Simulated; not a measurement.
# SiS5: a trial structure relaxed, part 2 of 2

Aim: relax a trial structure of SiS5 and see where it ends.

DFT PBE, scalar-relativistic, plane waves, PAW. The steps go on from the part before.

## Step 4: Another rough relaxation

The end of the coarse run is made exact in the group found at a tolerance of 0.06 Å and reduced to its primitive cell.

input.yaml reads:

```yaml
crystal:
  lattice:
    - [5.5655208218, 0.0, 0.0]
    - [-2.7827604109, 4.819882417, 0.0]
    - [0.0, 0.0, 3.9994229498]
  atoms:
    - { symbol: Si, position: [0.0, 0.0, 0.0] }
    - { symbol: S, position: [0.3333333333, 0.6666666667, 0.0] }
    - { symbol: S, position: [0.6666666667, 0.3333333333, 0.0] }
    - { symbol: S, position: [0.5, 0.0, 0.5] }
    - { symbol: S, position: [0.5, 0.5, 0.5] }
    - { symbol: S, position: [0.0, 0.5, 0.5] }
basis:
  ecutwfc: 420
kpoints:
  mp_grid: { grid: [6, 6, 4] }
hamiltonian:
  xc: pbe
scf:
  occupations: { method: gaussian, width: 0.1 }
  lower_state_search: "off"
output:
  forces: true
  stress: true
  eigenvalues: true
relax:
  adjacent_minimum: "off"
  f_tol: 0.04
  max_steps: 70
  cell: { stress_tol: 0.4 }
```

Started as:

```console
$ dft run input.yaml --threads 1 --pin off --max-ram 2048MiB --backend cpu --events-out ev --progress --plain --runs-dir out
```

Log, cut to the lines that bear on the results:

```text
[...]
relax step   9: F+E_penalty+E_count = -5140.11300196 eV  Δ(F+E_penalty+E_count) = -2.252e-2 eV  max|allowed force component| = 3.701e-17 eV/Å  Δτ_max = 0.0000 Å  P = +0.218 GPa  Ω = 119.222 Å³  stress off target by 3.35e-1 GPa  SCF on the basis re-selected at this cell (its energy is not [...]
SCF converged after 6 iterations
Free energy (F): -5140.113002 eV
[...]
E sigma→0 (E₀):  -5140.103309 eV
Entropy (-TS):   -0.019386 eV (-3.231 meV/atom)
Fermi energy:    6.861400 eV
[...]
--- Forces (eV/Å), atoms counted from 1 ---
  atom   1  Si     0.00000000    -0.00000000     0.00000000
  atom   2  S     -0.00000000     0.00000000     0.00000000
  atom   3  S     -0.00000000    -0.00000000     0.00000000
  atom   4  S     -0.00000000     0.00000000     0.00000000
  atom   5  S      0.00000000     0.00000000     0.00000000
[...]
        0.000000       0.000000      -0.017091
  P = ⅓ Tr σ = 0.2177 GPa (2.177 kbar)
--- Band table (eV; the first three rows and the last of 21) ---
[... band rows left out ...]
[...]
--- Relaxed structure (8 steps of the walk, 8 accepted, 1 SCFs on fresh bases) ---
  F+E_penalty+E_count = -5140.11300196 eV   max|allowed force component| = 3.701e-17 eV/Å   (the final SCF, on the basis selected at the relaxed cell)
  cell:  # Å, volume = 119.2218 Å³
    - [6.53948878387622, 1.2030910485879927e-33, 0.0]
    - [-3.26974439193811, 5.663363414600211, 0.0]
    - [0.0, 0.0, 3.2191231378037544]
  atoms:
    - { symbol: Si, position: [6.110912923035035e-35, -1.0029395545196817e-34, 0.0] }
    - { symbol: S, position: [0.3333333333333333, 0.6666666666666667, 0.0] }
    - { symbol: S, position: [0.6666666666666667, 0.33333333333333337, 0.0] }
    - { symbol: S, position: [0.5, 1.4111912770407492e-34, 0.49999999999999994] }
    - { symbol: S, position: [0.5, 0.5, 0.49999999999999994] }
    - { symbol: S, position: [0.0, 0.5, 0.49999999999999994] }
```

It took 33 s on 1 thread of Arm Neoverse V1, shared host; peak memory 0.36 GiB.

## Step 5: Another rough relaxation

The end of the coarse run is made exact in the group found at a tolerance of 0.06 Å and reduced to its primitive cell.

input.yaml, as its differences from that of step 4:

```diff
@@ -2,5 +2,5 @@
   lattice:
-    - [5.5655208218, 0.0, 0.0]
-    - [-2.7827604109, 4.819882417, 0.0]
-    - [0.0, 0.0, 3.9994229498]
+    - [6.5394887839, 0.0, 0.0]
+    - [-3.2697443919, 5.6633634146, 0.0]
+    - [0.0, 0.0, 3.2191231378]
   atoms:
@@ -15,3 +15,3 @@
 kpoints:
-  mp_grid: { grid: [6, 6, 4] }
+  mp_grid: { grid: [3, 3, 6] }
 hamiltonian:
```

Started as:

```console
$ dft run input.yaml --threads 1 --pin off --max-ram 2048MiB --backend cpu --events-out ev --progress --plain --runs-dir out
```

Log, cut to the lines that bear on the results:

```text
[...]
relax step   4: F+E_penalty+E_count = -5140.22152229 eV  Δ(F+E_penalty+E_count) = +3.601e-5 eV  max|allowed force component| = 4.163e-17 eV/Å  Δτ_max = 0.0000 Å  P = -0.005 GPa  Ω = 118.413 Å³  stress off target by 1.94e-2 GPa  SCF on the basis re-selected at this cell (its energy is not [...]
SCF converged after 7 iterations
Free energy (F): -5140.221522 eV
[...]
E sigma→0 (E₀):  -5140.208995 eV
Entropy (-TS):   -0.025055 eV (-4.176 meV/atom)
Fermi energy:    6.724005 eV
[...]
--- Forces (eV/Å), atoms counted from 1 ---
  atom   1  Si     0.00000000     0.00000000     0.00000000
  atom   2  S     -0.00000000    -0.00000000     0.00000000
  atom   3  S      0.00000000     0.00000000     0.00000000
  atom   4  S      0.00000000     0.00000000     0.00000000
  atom   5  S      0.00000000     0.00000000     0.00000000
[...]
[... band rows left out ...]
[...]
--- Relaxed structure (3 steps of the walk, 3 accepted, 1 SCFs on fresh bases) ---
  F+E_penalty+E_count = -5140.22152229 eV   max|allowed force component| = 4.163e-17 eV/Å   (the final SCF, on the basis selected at the relaxed cell)
  cell:  # Å, volume = 118.4130 Å³
    - [6.569366126622353, -2.8999363895083566e-11, -1.3587633302173571e-18]
    - [-3.2846830632860624, 5.689237952430436, 6.793816651034841e-19]
    - [-6.688636710982082e-19, 0.0, 3.1682682125416513]
  atoms:
    - { symbol: Si, position: [-3.9668034263359264e-35, -2.9637890449771333e-35, -4.1547070211888475e-37] }
    - { symbol: S, position: [0.3333333333333333, 0.6666666666666667, 1.5440742638629158e-34] }
    - { symbol: S, position: [0.6666666666666667, 0.3333333333333333, -1.6851887013388314e-34] }
    - { symbol: S, position: [0.5, 2.5948874096531797e-31, 0.4999999999999999] }
    - { symbol: S, position: [0.4999999999999999, 0.49999999999999994, 0.4999999999999999] }
    - { symbol: S, position: [5.090777848332605e-20, 0.5, 0.4999999999999999] }
```

It took 9.3 s on 1 thread of Arm Neoverse V1, shared host; peak memory 0.35 GiB.

## Step 6: Full relaxation

The end of the coarse run is made exact in the group found at a tolerance of 0.06 Å and reduced to its primitive cell.

input.yaml reads:

```yaml
crystal:
  lattice:
    - [6.5693661266, 0.0, 0.0]
    - [-3.2846830633, 5.6892379524, 0.0]
    - [0.0, 0.0, 3.1682682125]
  atoms:
    - { symbol: Si, position: [0.0, 0.0, 0.0] }
    - { symbol: S, position: [0.3333333333, 0.6666666667, 0.0] }
    - { symbol: S, position: [0.6666666667, 0.3333333333, 0.0] }
    - { symbol: S, position: [0.5, 0.0, 0.5] }
    - { symbol: S, position: [0.5, 0.5, 0.5] }
    - { symbol: S, position: [0.0, 0.5, 0.5] }
basis:
  ecutwfc: 420
kpoints:
  mp_grid: { grid: [9, 9, 12] }
hamiltonian:
  xc: pbe
scf:
  occupations: { method: gaussian, width: 0.1 }
output:
  forces: true
  stress: true
  eigenvalues: true
relax:
  adjacent_minimum: "off"
  f_tol: 0.01
  max_steps: 80
  cell: { stress_tol: 0.05 }
```

Started as:

```console
$ dft run input.yaml --threads 1 --pin off --max-ram 2048MiB --backend cpu --events-out ev --progress --plain --runs-dir out
```

Log, cut to the lines that bear on the results:

```text
Warning: RAYON_NUM_THREADS=1 ignored (pool sized by the plan → 1); use --threads N
[...]
[... 4 set-up lines as earlier in the session ...]
[...]
Crystal: 6 atoms, lattice volume = 118.413 Å³
Basis set: ecut = 420 eV, 2303 PW (Γ), exchange–correlation on 90×90×48 points (8 copies of the dense FFT grid, shifted against one another)
Bands: 23, of which v1, the nominal top of the filled ones, is band 17 counted from 1 (16 counted from 0)
[... 1 set-up line as earlier in the session ...]
Space group: P6/mmm (ITA 191), of the structure as read, at distance tolerance 4.9e-5 Å
k-points: 84 of 972
[...]
SCF iter   1: F=—  HF=-5140.336690 eV  |F-HF|=—  |Δ(HF+E_count)|=         —  Δρ=2.85e-3  dr2=1.06e-2  ethr=1.77e-3  ⟨swp⟩=7.0  Hψ=9837  notcnv=0
[...]
--- Band table (eV; the first three rows and the last of 84) ---
[... band rows left out ...]
[...]
--- Relaxed structure (2 steps of the walk, 2 accepted, 1 SCFs on fresh bases) ---
  F+E_penalty+E_count = -5140.33726865 eV   max|allowed force component| = 2.467e-17 eV/Å   (the final SCF, on the basis selected at the relaxed cell)
  cell:  # Å, volume = 118.3790 Å³
    - [6.560958670254213, 0.0, 0.0]
    - [-3.2804793351271067, 5.681956881619919, 1.0489696716555675e-19]
    - [0.0, 5.841585981092452e-20, 3.175479933007987]
  atoms:
    - { symbol: Si, position: [-4.8516298977460747e-36, -4.613532246082772e-36, 0.0] }
    - { symbol: S, position: [0.3333333333333333, 0.6666666666666667, -3.009265538105056e-35] }
    - { symbol: S, position: [0.6666666666666666, 0.3333333333333333, 2.5578757073892976e-35] }
    - { symbol: S, position: [0.49999999999999994, 2.256949153578792e-36, 0.4999999999999999] }
    - { symbol: S, position: [0.49999999999999994, 0.49999999999999994, 0.4999999999999999] }
    - { symbol: S, position: [-2.5702350892475543e-21, 0.49999999999999994, 0.4999999999999999] }
```

Wall time 40 s (1 thread of Arm Neoverse V1, shared host); peak memory 0.47 GiB.

The steps of the relaxation:

| step | energy from step 1 (eV/cell) | largest force component (eV/Å) | pressure (GPa) | volume (Å³) |
| --- | --- | --- | --- | --- |
| 1 | 0.0000 | 0.0000 | 0.02 | 118.41 |
| 2 | -0.0002 | 0.0000 | 0.00 | 118.38 |
| 3 | -0.0002 | 0.0000 | 0.00 | 118.38 |

Step 1 is the start. Step 3 repeats the geometry before it on a plane-wave basis chosen anew for that cell, so its energy need not be comparable with the rows above.

|  | before | after | change |
| --- | --- | --- | --- |
| a (Å) | 6.569 | 6.561 | -0.1 % |
| b (Å) | 6.569 | 6.561 | -0.1 % |
| c (Å) | 3.168 | 3.175 | +0.2 % |
| volume (Å³/atom) | 19.74 | 19.73 | 0.0 % |
| shortest distance (Å) | 2.471 | 2.471 | 0.0 % |
| space group (0.01 Å) | P6/mmm | P6/mmm | same |

The run keeps the 24 symmetry operations of the start, so it could not have lowered the symmetry.

## Step 7: Changing settings: occupations.method methfessel_paxton, occupations.width 0.2, scf.algorithm density_mixing

input.yaml reads:

```yaml
crystal:
  lattice:
    - [6.5609586703, 0.0, 0.0]
    - [-3.2804793351, 5.6819568816, 0.0]
    - [0.0, 0.0, 3.175479933]
  atoms:
    - { symbol: Si, position: [0.0, 0.0, 0.0] }
    - { symbol: S, position: [0.3333333333, 0.6666666667, 0.0] }
    - { symbol: S, position: [0.6666666667, 0.3333333333, 0.0] }
    - { symbol: S, position: [0.5, 0.0, 0.5] }
    - { symbol: S, position: [0.5, 0.5, 0.5] }
    - { symbol: S, position: [0.0, 0.5, 0.5] }
basis:
  ecutwfc: 420
kpoints:
  mp_grid: { grid: [9, 9, 12] }
hamiltonian:
  xc: pbe
scf:
  occupations: { method: methfessel_paxton, width: 0.2 }
  algorithm: density_mixing
output:
  forces: true
  eigenvalues: true
  stress: true
```

Started as:

```console
$ dft run input.yaml --threads 1 --pin off --max-ram 2048MiB --backend cpu --events-out ev --progress --plain --runs-dir out
```

Log, cut to the lines that bear on the results:

```text
Warning: RAYON_NUM_THREADS=1 ignored (pool sized by the plan → 1); use --threads N
[...]
[... 4 set-up lines as earlier in the session ...]
[...]
Crystal: 6 atoms, lattice volume = 118.379 Å³
Basis set: ecut = 420 eV, 2303 PW (Γ), exchange–correlation on 90×90×48 points (8 copies of the dense FFT grid, shifted against one another)
Bands: 23, of which v1, the nominal top of the filled ones, is band 17 counted from 1 (16 counted from 0)
[... 2 set-up lines as earlier in the session ...]
k-points: 84 of 972
[...]
SCF iter   1: F=—  HF=-5140.330227 eV  |F-HF|=—  |Δ(HF+E_count)|=         —  Δρ=2.81e-3  dr2=9.77e-3  ethr=1.77e-3  ⟨swp⟩=6.6  Hψ=9501  notcnv=0
[...]
Stability not checked: this state was not tested for a lower state beside it, because cold or Methfessel-Paxton smearing, or corrected tetrahedra, fill the levels in a way that the test cannot read (fill_not_monotonic; see scf.lower_state_search)
Free energy (F): -5140.329898 eV
[...]
E sigma→0 (E₀):  -5140.330918 eV
Entropy (-TS):   0.004080 eV (0.680 meV/atom)
Fermi energy:    6.752662 eV
[...]
--- Forces (eV/Å), atoms counted from 1 ---
  atom   1  Si    -0.00000000     0.00000000     0.00000000
  atom   2  S     -0.00000000     0.00000000     0.00000000
  atom   3  S      0.00000000    -0.00000000     0.00000000
  atom   4  S      0.00000000     0.00000000     0.00000000
  atom   5  S      0.00000000    -0.00000000     0.00000000
  atom   6  S      0.00000000     0.00000000     0.00000000
[...]
--- Stress (GPa, compression-positive) ---
       -0.000680      -0.000000      -0.000000
       -0.000000      -0.000680      -0.000000
       -0.000000      -0.000000      -0.014126
  P = ⅓ Tr σ = -0.0052 GPa (-0.052 kbar)
--- Band table (eV; the first three rows and the last of 84) ---
[... band rows left out ...]
[...]
```

It took 12 s on 1 thread of Arm Neoverse V1, shared host; peak memory 0.44 GiB.

| run | ending | energy change | pressure (GPa) | gap (eV) | force (eV/Å) | cycles | time |
| --- | --- | --- | --- | --- | --- | --- | --- |
| step 6 | converged | 0 | 0.0 | 0.00 | 0.00 | - | 40 s |
| variant | converged | +0.1 meV/atom (σ→0) | 0.0 | 0.00 | 0.00 | 6 | 12 s |

Changing the smearing and solver leaves the energy as it was (+0.1 meV/atom).

## Step 8: Results

This closing draws on all 2 parts. Changes of volume or cell count from the first structure of part 1.

| quantity | value |
| --- | --- |
| symmetry at the end (tolerance 0.05 Å) | space group P6/mmm (No. 191) |
| conventional cell | a = 6.561 Å, b = 6.561 Å, c = 3.175 Å, α = 90.00°, β = 90.00°, γ = 120.00° |
| volume | 19.73 Å³/atom |
| energy over the elements | +0.96 eV/atom |
| gap on the mesh | none (metal) |

**Reading.** The space group P6/mmm (No. 191) is kept, and the volume per atom shrinks by 16.8 % from the first guess. With a positive formation energy it can't be a ground state. No finished test with a distortion of lower symmetry is shown, so the end may be a saddle point. The final runs have no spin polarisation, so no magnetic state was tried and one may lie lower.
